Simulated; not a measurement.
# BeCdTeSe: a trial structure relaxed, part 2 of 3

Where does this trial cell of BeCdTeSe go when cell and atoms are let free?

DFT PBE, scalar-relativistic, plane waves, PAW. Earlier steps stand in the parts before.

### Step 3. Coarse relaxation

input.yaml reads:

```yaml
crystal:
  lattice:
    - [3.49703574, 0.0, 0.0]
    - [-1.74851787, 3.02852179, 0.0]
    - [0.0, 0.0, 8.56098074]
  atoms:
    - { symbol: Be, position: [0.0, 0.0, 0.78334897] }
    - { symbol: Cd, position: [0.0, 0.0, 0.02802575] }
    - { symbol: Te, position: [0.0, 0.0, 0.31670987] }
    - { symbol: Se, position: [0.0, 0.0, 0.61855847] }
basis:
  ecutwfc: 420
kpoints:
  mp_grid: { grid: [6, 6, 2] }
hamiltonian:
  xc: pbe
scf:
  occupations: { method: gaussian, width: 0.1 }
  lower_state_search: "off"
output:
  forces: true
  stress: true
  eigenvalues: true
relax:
  adjacent_minimum: "off"
  f_tol: 0.04
  max_steps: 70
  cell: { stress_tol: 0.4 }
```

On the command line:

```bash
$ dft run input.yaml --threads 1 --pin off --max-ram 2560MiB --backend cpu --events-out ev --progress --plain --runs-dir out
```

Standard output:

```text
Warning: RAYON_NUM_THREADS=1 ignored (pool sized by the plan → 1); use --threads N
Engine: dft, x86_64-unknown-linux-gnu
Pseudopotentials: kind: paw
Pseudopotential: Be, paw, valence charge 2, recommended cutoff 420 eV (normal), Be.paw
Pseudopotential: Cd, paw, valence charge 20, recommended cutoff 420 eV (normal), Cd.paw
Pseudopotential: Te, paw, valence charge 16, recommended cutoff 420 eV (normal), Te.paw
Pseudopotential: Se, paw, valence charge 16, recommended cutoff 420 eV (normal), Se.paw
Functional definition: PBE
  parameter kappa = 0.804
  parameter beta = 0.06672455060314922
  exchange = pbe_x(kappa = kappa, mu = beta*pi^2/3)
  correlation = pbe_c(beta = beta)
Crystal: 4 atoms, lattice volume = 90.668 Å³
Basis set: ecut = 420 eV, 1811 PW (Γ), exchange–correlation on 48×48×120 points (8 copies of the dense FFT grid, shifted against one another)
Bands: 33, of which v1, the nominal top of the filled ones, is band 27 counted from 1 (26 counted from 0)
Symmetry: 12 space group operations
Space group: P6mm (ITA 183), of the structure as read, at distance tolerance 4.5e-5 Å
k-points: 14 of 72
Non-local potential: Be, projectors of the file, l = 0: 2, l = 1: 2, l = 2: 1
Non-local potential: Cd, projectors of the file, l = 0: 3, l = 1: 2, l = 2: 2, l = 3: 1
Non-local potential: Te, projectors of the file, l = 0: 2, l = 1: 2, l = 2: 2, l = 3: 2
Non-local potential: Se, projectors of the file, l = 0: 2, l = 1: 2, l = 2: 3, l = 3: 1
PAW form: soft (Blöchl's): semilocal exchange-correlation on the pseudo side does not see the compensation charge
PAW one-centre angular grid: Be, 110 points (default); XC on 64 Gauss nodes
PAW one-centre angular grid: Cd, 590 points (default); XC on 64 Gauss nodes
PAW one-centre angular grid: Te, 590 points (default); XC on 64 Gauss nodes
PAW one-centre angular grid: Se, 590 points (default); XC on 64 Gauss nodes
Initial density: superposition of atomic densities (neutral atoms: chi_scale 0, normalization atom), corrected by the library's trained network
Initial wavefunctions: pseudopotential atomic-orbital guess
Functional: x = pbe(κ = 0.804, μ = 0.2195149727645171), c = pbe(β = 0.06672455060314922)
SCF iter   1: F=—  HF=-20787.554177 eV  |F-HF|=—  |Δ(HF+E_count)|=         —  Δρ=1.30e-2  dr2=9.85e-1  ethr=1.77e-3  ⟨swp⟩=8.0  Hψ=2189  notcnv=0
preconditioner: auto → Kerker (q_TF=auto, 2.503 Å⁻¹)  [metal: Δε(μ)=0.082 eV  Ē_g=10.903 eV  σ=0.100 eV  W_gap=0.41  n_scr=24 (ndim 8)  ℏωp=19.9 eV  f_vac=0.001  D(μ)=3.32/eV (n_scr^D=36)]
SCF iter   2: F=—  HF=-20787.462916 eV  |F-HF|=—  |Δ(HF+E_count)|=   9.13e-2  Δρ=7.10e-3  dr2=4.04e-1  ethr=1.77e-3  ⟨swp⟩=1.9  Hψ=610  notcnv=0  defer=9
SCF iter   3: F=—  HF=-20787.410534 eV  |F-HF|=—  |Δ(HF+E_count)|=   5.24e-2  Δρ=2.54e-3  dr2=4.21e-2  ethr=7.48e-4  ⟨swp⟩=2.2  Hψ=536  notcnv=0  defer=14
SCF iter   4: F=—  HF=-20787.406012 eV  |F-HF|=—  |Δ(HF+E_count)|=   4.52e-3  Δρ=1.72e-3  dr2=9.70e-3  ethr=7.80e-5  ⟨swp⟩=2.2  Hψ=731  notcnv=0  defer=14
SCF iter   5: F=—  HF=-20787.405235 eV  |F-HF|=—  |Δ(HF+E_count)|=   7.77e-4  Δρ=6.62e-4  dr2=1.37e-3  ethr=1.80e-5  ⟨swp⟩=2.0  Hψ=795  notcnv=0  defer=15
SCF iter   6: F=—  HF=-20787.405204 eV  |F-HF|=—  |Δ(HF+E_count)|=   3.02e-5  Δρ=2.60e-4  dr2=1.16e-4  ethr=2.54e-6  ⟨swp⟩=2.0  Hψ=757  notcnv=0  defer=15
SCF iter   7: F=—  HF=-20787.405233 eV  |F-HF|=—  |Δ(HF+E_count)|=   2.88e-5  Δρ=8.62e-5  dr2=1.98e-5  ethr=2.15e-7  ⟨swp⟩=2.0  Hψ=639  notcnv=0  defer=15
SCF iter   8: F=—  HF=-20787.405245 eV  |F-HF|=—  |Δ(HF+E_count)|=   1.18e-5  Δρ=4.12e-5  dr2=4.56e-6  ethr=3.67e-8  ⟨swp⟩=2.4  Hψ=713  notcnv=0  defer=15
SCF iter   9: F=—  HF=-20787.405245 eV  |F-HF|=—  |Δ(HF+E_count)|=   1.49e-7  Δρ=2.05e-5  dr2=1.35e-6  ethr=8.44e-9  ⟨swp⟩=2.1  Hψ=613  notcnv=0  defer=15
SCF iter  10: F=—  HF=-20787.405245 eV  |F-HF|=—  |Δ(HF+E_count)|=   6.87e-8  Δρ=9.34e-6  dr2=2.42e-7  ethr=2.50e-9  ⟨swp⟩=2.0  Hψ=581  notcnv=0  defer=15
SCF iter  11: F=-20787.405245 eV  HF=-20787.405245 eV  |F-HF|=9.86e-10  |Δ(HF+E_count)|=   6.16e-9  Δρ=3.80e-6  dr2=1.30e-8  ethr=1.85e-10  ⟨swp⟩=10.4  Hψ=1951  notcnv=0
SCF 1 converged in 11 iterations: F = -20787.405245 eV  dr2 = 1.30e-8
relax step   1: F+E_penalty+E_count = -20787.40524493 eV  Δ(F+E_penalty+E_count) = +0.000e0 eV  max|allowed force component| = 2.631e1 eV/Å  Δτ_max = 0.0000 Å  P = +35.135 GPa  Ω = 90.668 Å³  (11 SCF iters, dr2 threshold 1.00e-7 eV, accepted)
Crystal: 4 atoms, lattice volume = 96.297 Å³
Basis set: ecut = 420 eV, 1849 PW (Γ), exchange–correlation on 48×48×120 points (8 copies of the dense FFT grid, shifted against one another)
Initial density: handed on by an earlier stage of this run
Initial wavefunctions: those handed on with the density
iter 1 solved again at ethr=1.26e-3 eV; its pass at ethr=3.10e-3 eV (dr2=6.79e-1 eV) is discarded
SCF iter   1: F=—  HF=-20791.475712 eV  |F-HF|=—  |Δ(HF+E_count)|=         —  Δρ=1.48e-2  dr2=6.82e-1  ethr=1.26e-3  ⟨swp⟩=1.0  Hψ=2373  notcnv=0
preconditioner: auto → Kerker (q_TF=auto, 2.478 Å⁻¹)  [metal: Δε(μ)=0.055 eV  Ē_g=10.508 eV  σ=0.100 eV  W_gap=0.30  n_scr=24 (ndim 8)  ℏωp=19.3 eV  f_vac=0.004  D(μ)=3.13/eV (n_scr^D=24)]
SCF iter   2: F=—  HF=-20791.379596 eV  |F-HF|=—  |Δ(HF+E_count)|=   9.61e-2  Δρ=7.98e-3  dr2=2.04e-1  ethr=1.26e-3  ⟨swp⟩=2.5  Hψ=542  notcnv=0
SCF iter   3: F=—  HF=-20791.338240 eV  |F-HF|=—  |Δ(HF+E_count)|=   4.14e-2  Δρ=1.53e-3  dr2=4.90e-3  ethr=3.78e-4  ⟨swp⟩=2.6  Hψ=641  notcnv=0
SCF iter   4: F=—  HF=-20791.338258 eV  |F-HF|=—  |Δ(HF+E_count)|=   1.77e-5  Δρ=7.67e-4  dr2=2.29e-3  ethr=9.08e-6  ⟨swp⟩=2.0  Hψ=796  notcnv=0
SCF iter   5: F=—  HF=-20791.338047 eV  |F-HF|=—  |Δ(HF+E_count)|=   2.11e-4  Δρ=3.48e-4  dr2=4.53e-4  ethr=4.24e-6  ⟨swp⟩=2.0  Hψ=753  notcnv=0
SCF iter   6: F=—  HF=-20791.338072 eV  |F-HF|=—  |Δ(HF+E_count)|=   2.47e-5  Δρ=1.67e-4  dr2=1.05e-4  ethr=8.39e-7  ⟨swp⟩=2.0  Hψ=784  notcnv=0
SCF iter   7: F=—  HF=-20791.338082 eV  |F-HF|=—  |Δ(HF+E_count)|=   9.82e-6  Δρ=7.66e-5  dr2=2.48e-5  ethr=1.94e-7  ⟨swp⟩=2.7  Hψ=806  notcnv=0
SCF iter   8: F=—  HF=-20791.338080 eV  |F-HF|=—  |Δ(HF+E_count)|=   1.99e-6  Δρ=3.67e-5  dr2=5.29e-6  ethr=4.60e-8  ⟨swp⟩=2.0  Hψ=594  notcnv=0
SCF iter   9: F=—  HF=-20791.338079 eV  |F-HF|=—  |Δ(HF+E_count)|=   7.68e-7  Δρ=1.92e-5  dr2=1.01e-6  ethr=9.79e-9  ⟨swp⟩=2.0  Hψ=583  notcnv=0
SCF iter  10: F=-20791.338079 eV  HF=-20791.338079 eV  |F-HF|=8.07e-9  |Δ(HF+E_count)|=   1.33e-7  Δρ=7.12e-6  dr2=9.09e-8  ethr=7.41e-10  ⟨swp⟩=7.1  Hψ=2068  notcnv=0
SCF 2 converged in 10 iterations: F = -20791.338079 eV  dr2 = 9.09e-8
relax step   2: F+E_penalty+E_count = -20791.33807882 eV  Δ(F+E_penalty+E_count) = -3.933e0 eV  max|allowed force component| = 1.177e1 eV/Å  Δτ_max = 0.0632 Å  P = +18.654 GPa  Ω = 96.297 Å³  energy of the carried Pulay correction = -1.149e-3 eV  (10 SCF iters, dr2 threshold 4.00e-7 eV, accepted)
Crystal: 4 atoms, lattice volume = 101.503 Å³
Basis set: ecut = 420 eV, 1969 PW (Γ), exchange–correlation on 48×48×120 points (8 copies of the dense FFT grid, shifted against one another)
iter 1 solved again at ethr=2.62e-3 eV; its pass at ethr=3.10e-3 eV (dr2=1.41e0 eV) is discarded
SCF iter   1: F=—  HF=-20793.333026 eV  |F-HF|=—  |Δ(HF+E_count)|=         —  Δρ=1.41e-2  dr2=1.41e0  ethr=2.62e-3  ⟨swp⟩=1.0  Hψ=2738  notcnv=0
preconditioner: auto → Kerker (q_TF=auto, 2.456 Å⁻¹)  [metal: Δε(μ)=0.021 eV  Ē_g=10.145 eV  σ=0.100 eV  W_gap=0.12  n_scr=36 (ndim 8)  ℏωp=18.8 eV  f_vac=0.004  D(μ)=4.57/eV (n_scr^D=38)]
SCF iter   2: F=—  HF=-20793.240408 eV  |F-HF|=—  |Δ(HF+E_count)|=   9.26e-2  Δρ=8.29e-3  dr2=5.28e-1  ethr=2.62e-3  ⟨swp⟩=1.4  Hψ=469  notcnv=0
SCF iter   3: F=—  HF=-20793.189179 eV  |F-HF|=—  |Δ(HF+E_count)|=   5.12e-2  Δρ=1.49e-3  dr2=5.51e-3  ethr=9.77e-4  ⟨swp⟩=2.6  Hψ=590  notcnv=0
SCF iter   4: F=—  HF=-20793.188819 eV  |F-HF|=—  |Δ(HF+E_count)|=   3.60e-4  Δρ=9.58e-4  dr2=2.27e-3  ethr=1.02e-5  ⟨swp⟩=2.0  Hψ=902  notcnv=0
SCF iter   5: F=—  HF=-20793.188544 eV  |F-HF|=—  |Δ(HF+E_count)|=   2.76e-4  Δρ=4.26e-4  dr2=1.08e-3  ethr=4.21e-6  ⟨swp⟩=2.0  Hψ=622  notcnv=0
SCF iter   6: F=—  HF=-20793.188517 eV  |F-HF|=—  |Δ(HF+E_count)|=   2.70e-5  Δρ=1.74e-4  dr2=1.04e-4  ethr=2.00e-6  ⟨swp⟩=2.0  Hψ=529  notcnv=0
SCF iter   7: F=—  HF=-20793.188550 eV  |F-HF|=—  |Δ(HF+E_count)|=   3.33e-5  Δρ=8.11e-5  dr2=2.04e-5  ethr=1.93e-7  ⟨swp⟩=2.1  Hψ=622  notcnv=0
SCF iter   8: F=—  HF=-20793.188551 eV  |F-HF|=—  |Δ(HF+E_count)|=   1.15e-6  Δρ=2.56e-5  dr2=3.26e-6  ethr=3.78e-8  ⟨swp⟩=2.3  Hψ=612  notcnv=0
SCF iter   9: F=—  HF=-20793.188551 eV  |F-HF|=—  |Δ(HF+E_count)|=   2.00e-7  Δρ=1.13e-5  dr2=6.97e-7  ethr=6.04e-9  ⟨swp⟩=2.1  Hψ=715  notcnv=0
SCF iter  10: F=-20793.188551 eV  HF=-20793.188551 eV  |F-HF|=8.42e-8  |Δ(HF+E_count)|=   7.04e-8  Δρ=5.33e-6  dr2=1.11e-7  ethr=7.41e-10  ⟨swp⟩=7.1  Hψ=1947  notcnv=0
SCF 3 converged in 10 iterations: F = -20793.188551 eV  dr2 = 1.11e-7
relax step   3: F+E_penalty+E_count = -20793.18855078 eV  Δ(F+E_penalty+E_count) = -1.850e0 eV  max|allowed force component| = 4.597e0 eV/Å  Δτ_max = 0.0457 Å  P = +8.902 GPa  Ω = 101.503 Å³  energy of the carried Pulay correction = -2.152e-3 eV  (10 SCF iters, dr2 threshold 4.00e-7 eV, accepted)
[... from here on, the SCF cycles and remarks between the steps are left out ...]
relax step   4: F+E_penalty+E_count = -20794.00465603 eV  Δ(F+E_penalty+E_count) = -8.161e-1 eV  max|allowed force component| = 1.741e0 eV/Å  Δτ_max = 0.0716 Å  P = +3.573 GPa  Ω = 104.075 Å³  energy of the carried Pulay correction = -2.628e-3 eV  (9 SCF iters, dr2 threshold 4.00e-7 eV, accepted)
relax step   5: F+E_penalty+E_count = -20794.41985356 eV  Δ(F+E_penalty+E_count) = -4.152e-1 eV  max|allowed force component| = 1.739e-1 eV/Å  Δτ_max = 0.1085 Å  P = +1.018 GPa  Ω = 103.860 Å³  energy of the carried Pulay correction = -2.589e-3 eV  (9 SCF iters, dr2 threshold 4.00e-7 eV, accepted)
relax step   6: F+E_penalty+E_count = -20794.52807997 eV  Δ(F+E_penalty+E_count) = -1.082e-1 eV  max|allowed force component| = 1.924e-1 eV/Å  Δτ_max = 0.0569 Å  P = +0.466 GPa  Ω = 99.920 Å³  energy of the carried Pulay correction = -1.853e-3 eV  (15 SCF iters, dr2 threshold 4.00e-7 eV, accepted)
relax step   7: F+E_penalty+E_count = -20794.53635627 eV  Δ(F+E_penalty+E_count) = -8.276e-3 eV  max|allowed force component| = 9.920e-2 eV/Å  Δτ_max = 0.0209 Å  P = +0.014 GPa  Ω = 100.494 Å³  energy of the carried Pulay correction = -1.962e-3 eV  (6 SCF iters, dr2 threshold 4.00e-7 eV, accepted)
relax step   8: F+E_penalty+E_count = -20794.53691297 eV  Δ(F+E_penalty+E_count) = -5.567e-4 eV  max|allowed force component| = 2.936e-2 eV/Å  Δτ_max = 0.0068 Å  P = -0.062 GPa  Ω = 100.735 Å³  energy of the carried Pulay correction = -2.007e-3 eV  (6 SCF iters, dr2 threshold 4.00e-7 eV, accepted)
relax step   9: F+E_penalty+E_count = -20794.60661543 eV  Δ(F+E_penalty+E_count) = -6.970e-2 eV  max|allowed force component| = 3.274e-2 eV/Å  Δτ_max = 0.0000 Å  P = +0.997 GPa  Ω = 100.735 Å³  stress off target by 2.74e0 GPa  SCF on the basis re-selected at this cell (its energy is not comparable with the rows above)  (7 SCF iters)
relax step  10: F+E_penalty+E_count = -20794.64284726 eV  Δ(F+E_penalty+E_count) = -3.623e-2 eV  max|allowed force component| = 1.266e-1 eV/Å  Δτ_max = 0.0932 Å  P = -0.173 GPa  Ω = 105.909 Å³  energy of the carried Pulay correction = -9.237e-4 eV  (11 SCF iters, dr2 threshold 4.00e-7 eV, accepted)
relax step  11: F+E_penalty+E_count = -20794.64724860 eV  Δ(F+E_penalty+E_count) = -4.401e-3 eV  max|allowed force component| = 5.238e-3 eV/Å  Δτ_max = 0.0418 Å  P = -0.005 GPa  Ω = 106.723 Å³  energy of the carried Pulay correction = -1.078e-3 eV  (7 SCF iters, dr2 threshold 4.00e-7 eV, accepted)
Basis set: ecut = 420 eV, 2113 PW (Γ), exchange–correlation on 48×48×160 points (8 copies of the dense FFT grid, shifted against one another)
iter 1 solved again at ethr=3.57e-6 eV; its pass at ethr=3.10e-3 eV (dr2=1.93e-3 eV) is discarded
SCF iter   1: F=—  HF=-20794.640560 eV  |F-HF|=—  |Δ(HF+E_count)|=         —  Δρ=5.36e-4  dr2=1.11e-5  ethr=3.57e-6  ⟨swp⟩=2.6  Hψ=2807  notcnv=0
eigensolver tolerance schedule: the retry pair's looser diagonalisation over-reported the residual by 172.76 of it (diagonalisation noise at 0.25 of the residual, at the tolerance the schedule requests for it); recorded, not acted on — ethr = c·dr2/N_el stays at c = 1.0e-1
preconditioner: auto → LDOS  [metal: Δε(μ)=0.095 eV  Ē_g=9.859 eV  σ=0.100 eV  W_gap=0.42  n_scr=26 (ndim 8)  ℏωp=18.3 eV  f_vac=0.078  D(μ)=4.11/eV (n_scr^D=38)  β→1.0]
SCF iter   2: F=—  HF=-20794.648209 eV  |F-HF|=—  |Δ(HF+E_count)|=   7.65e-3  Δρ=3.84e-5  dr2=6.70e-6  ethr=2.05e-8  ⟨swp⟩=2.9  Hψ=881  notcnv=0
SCF iter   3: F=—  HF=-20794.648195 eV  |F-HF|=—  |Δ(HF+E_count)|=   1.39e-5  Δρ=2.44e-5  dr2=7.77e-7  ethr=1.24e-8  ⟨swp⟩=2.0  Hψ=613  notcnv=0
SCF iter   4: F=—  HF=-20794.648206 eV  |F-HF|=—  |Δ(HF+E_count)|=   1.08e-5  Δρ=9.07e-6  dr2=1.26e-7  ethr=1.44e-9  ⟨swp⟩=2.1  Hψ=685  notcnv=0
SCF iter   5: F=—  HF=-20794.648206 eV  |F-HF|=—  |Δ(HF+E_count)|=   4.33e-7  Δρ=4.61e-6  dr2=2.24e-8  ethr=2.33e-10  ⟨swp⟩=2.0  Hψ=808  notcnv=0
SCF iter   6: F=—  HF=-20794.648206 eV  |F-HF|=—  |Δ(HF+E_count)|=   2.21e-9  Δρ=1.37e-6  dr2=3.39e-9  ethr=4.14e-11  ⟨swp⟩=2.0  Hψ=836  notcnv=0
SCF iter   7: F=-20794.648206 eV  HF=-20794.648206 eV  |F-HF|=2.11e-10  |Δ(HF+E_count)|=  2.55e-10  Δρ=3.02e-7  dr2=3.81e-10  ethr=4.74e-12  ⟨swp⟩=4.2  Hψ=1468  notcnv=0
SCF 12 converged in 7 iterations: F = -20794.648206 eV  dr2 = 3.81e-10
relax step  12: F+E_penalty+E_count = -20794.64820599 eV  Δ(F+E_penalty+E_count) = -9.574e-4 eV  max|allowed force component| = 5.042e-3 eV/Å  Δτ_max = 0.0000 Å  P = -0.011 GPa  Ω = 106.723 Å³  stress off target by 7.71e-2 GPa  SCF on the basis re-selected at this cell (its energy is not comparable with the rows above)  (7 SCF iters)
basis re-selected at this cell: Δ(F+E_penalty+E_count) = -9.574e-4 eV, ΔP = -0.005 GPa vs the last step (what re-selecting the basis moved, of the pressure what is left beyond the Pulay correction that the steps carried, after the strain that the cell walked since its last selection, with what the two solves' SCF thresholds leave and, on support functions, any second-order correction that the steps lacked; it is no measure of the basis error at this ecutwfc). The dense FFT grid was sized anew with the basis: this SCF ran on 24×24×80 points, the steps before it on 24×24×72, so part of this shift can come from that change (see relax.cell in the input reference). This SCF's stress stands 7.71e-2 GPa from its target on what of the cell is left free (relax.cell.stress_tol is 4.00e-1 GPa) and its largest allowed force component is 5.04e-3 eV/Å (relax.f_tol is 4.00e-2 eV/Å): within both
SCF converged after 7 iterations
Free energy (F): -20794.648206 eV
Harris-Foulkes:  -20794.648206 eV  (|F-HF|=2.11e-10)
Internal energy: -20794.627630 eV  (E = F + TS)
E sigma→0 (E₀):  -20794.637918 eV
Entropy (-TS):   -0.020576 eV (-5.144 meV/atom)
Fermi energy:    7.739879 eV
--- Per-component energies (eV) ---
  E_band       = -1201.980321
  E_kinetic    = 818.126560
  E_local      = -8628.946545  (includes V_loc(G=0)·N_el)
  E_nonlocal   = -868.924626
  E_hartree    = 4309.345815
  E_xc         = -421.953738
  E_vxc        = -440.616733  (∫ρ·V_xc dr)
  E_paw        = -10714.780394  (= ΣΔE_a)
  E_vpaw       = -700.310511  (= ΣTr[D̂ρ^β])
  E_aug_tail   = -0.000755  (compensation charges beyond the density's cutoff)
  E_ewald      = -5287.493947
  E_smearing   = -0.020576  (= −TS)
  E_closure    = 0.000000  (closes the sum)
  Σ components = -20794.648206   (vs F -20794.648206, Δ=0.00e0)
--- Forces (eV/Å), atoms counted from 1 ---
  atom   1  Be    -0.00000000     0.00000000    -0.00128262
  atom   2  Cd     0.00000000    -0.00000000     0.00087707
  atom   3  Te    -0.00000000     0.00000000    -0.00465193
  atom   4  Se     0.00000000    -0.00000000     0.00503707
  max |Σ_I F_I| component: 2.04e-5 eV/Å
--- Stress (GPa, compression-positive) ---
       -0.054430       0.000000      -0.000000
       -0.000000      -0.054430      -0.000000
       -0.000000      -0.000000       0.077074
  P = ⅓ Tr σ = -0.0106 GPa (-0.106 kbar)
--- Band table (eV; the first three rows and the last of 14) ---
  k-point 0: bands = ["-95.6526", "-56.7003", "-56.7003", "-56.6804", "-39.8189", "-39.8189", "-39.7592", "-39.7592", "-39.7530", "-29.7721", "-29.7721", "-29.6626", "-29.6626", "-29.6597", "-5.9011", "-5.5831", "-1.9400", "-1.6153", "-1.6153", "-1.3146", "-1.3146", "0.5998", "2.8803", "3.6270", "8.0673", "9.1035", "9.1035", "10.5871", "10.5871", "11.0883", "14.6507", "14.6507", "15.5645"]
  k-point 1: bands = ["-95.6526", "-56.7003", "-56.7003", "-56.6804", "-39.8189", "-39.8189", "-39.7592", "-39.7592", "-39.7530", "-29.7721", "-29.7721", "-29.6626", "-29.6626", "-29.6597", "-5.8993", "-5.5855", "-1.9388", "-1.6153", "-1.6153", "-1.3146", "-1.3146", "0.6601", "2.4250", "4.2915", "7.3352", "9.1042", "9.1042", "10.5849", "10.5849", "12.7874", "13.6477", "14.6597", "14.6597"]
  k-point 2: bands = ["-95.6524", "-56.7033", "-56.7011", "-56.6801", "-39.8188", "-39.8180", "-39.7595", "-39.7593", "-39.7525", "-29.7725", "-29.7620", "-29.6664", "-29.6636", "-29.6540", "-5.6029", "-5.1535", "-1.8598", "-1.6497", "-1.4919", "-1.4199", "-1.3349", "1.1180", "3.2756", "4.0260", "7.1781", "7.8690", "8.4885", "8.6833", "9.7884", "11.4850", "12.8267", "14.0595", "15.3756"]
  k-point 13: bands = ["-95.6518", "-56.7090", "-56.7090", "-56.6791", "-39.8168", "-39.8168", "-39.7601", "-39.7601", "-39.7509", "-29.7499", "-29.7499", "-29.6734", "-29.6734", "-29.6347", "-4.2160", "-2.7493", "-1.5904", "-1.5904", "-1.4734", "-1.4734", "-1.3079", "3.6849", "3.6849", "4.5737", "4.5737", "4.9392", "5.5524", "7.0131", "8.1088", "8.1088", "10.3563", "10.3563", "12.0530"]
--- Relaxed structure (10 steps of the walk, 10 accepted, 2 SCFs on fresh bases) ---
  F+E_penalty+E_count = -20794.64820599 eV   max|allowed force component| = 5.042e-3 eV/Å   (the final SCF, on the basis selected at the relaxed cell)
  cell:  # Å, volume = 106.7235 Å³
    - [3.3085763030982918, 6.974400227893943e-18, 2.94965031666251e-32]
    - [-1.6542881515491459, 2.8653111288423236, -1.509447397809585e-32]
    - [7.572663090708902e-32, 8.135413498095993e-32, 11.257629905219193]
  atoms:
    - { symbol: Be, position: [3.490042565606464e-33, 1.4268694806345651e-33, 0.8140719547015023] }
    - { symbol: Cd, position: [-4.9020315597771964e-34, 5.524647849810687e-34, 0.023006445008588942] }
    - { symbol: Te, position: [-9.017239893064115e-34, -2.4735054042197948e-33, 0.27333197943934195] }
    - { symbol: Se, position: [-2.098115420322335e-33, 4.941711386041734e-34, 0.6362326808505666] }
```

Wall time 2.2 min (1 thread of Intel Xeon at 2.50GHz (Skylake/Cascade Lake), shared host); peak memory 0.42 GiB.

Step by step:

```
step  E - E(step 1) (eV/cell)  largest force component (eV/Å)  pressure (GPa)  volume (Å³)
   1                   0.0000                         26.3130           35.14        90.67
   2                  -3.9328                         11.7695           18.65        96.30
   3                  -5.7833                          4.5968            8.90       101.50
   4                  -6.5994                          1.7407            3.57       104.08
   5                  -7.0146                          0.1739            1.02       103.86
   6                  -7.1228                          0.1924            0.47        99.92
   7                  -7.1311                          0.0992            0.01       100.49
   8                  -7.1317                          0.0294           -0.06       100.73
   9                  -7.2014                          0.0327            1.00       100.73
  10                  -7.2376                          0.1266           -0.17       105.91
  11                  -7.2420                          0.0052           -0.01       106.72
  12                  -7.2430                          0.0050           -0.01       106.72
```

Step 1 is the start. Steps 9, 12 each repeat the geometry before them on a plane-wave basis chosen anew, so the energy can jump there without any move.

|  | before | after | change |
| --- | --- | --- | --- |
| a (Å) | 3.497 | 3.309 | -5.4 % |
| b (Å) | 3.497 | 3.309 | -5.4 % |
| c (Å) | 8.561 | 11.258 | +31.5 % |
| volume (Å³/atom) | 22.67 | 26.68 | +17.7 % |
| shortest distance (Å) | 1.411 | 2.002 | +41.9 % |
| space group (0.01 Å) | P6mm | P6mm | same |

The end holds layers, chains or molecules that no bond joins, and this functional has no dispersion term, so the space between them comes out too large.

Forces and stress were held to the start's 12 operations: a distortion of lower symmetry was not tested.

[end of part 2 of 3]
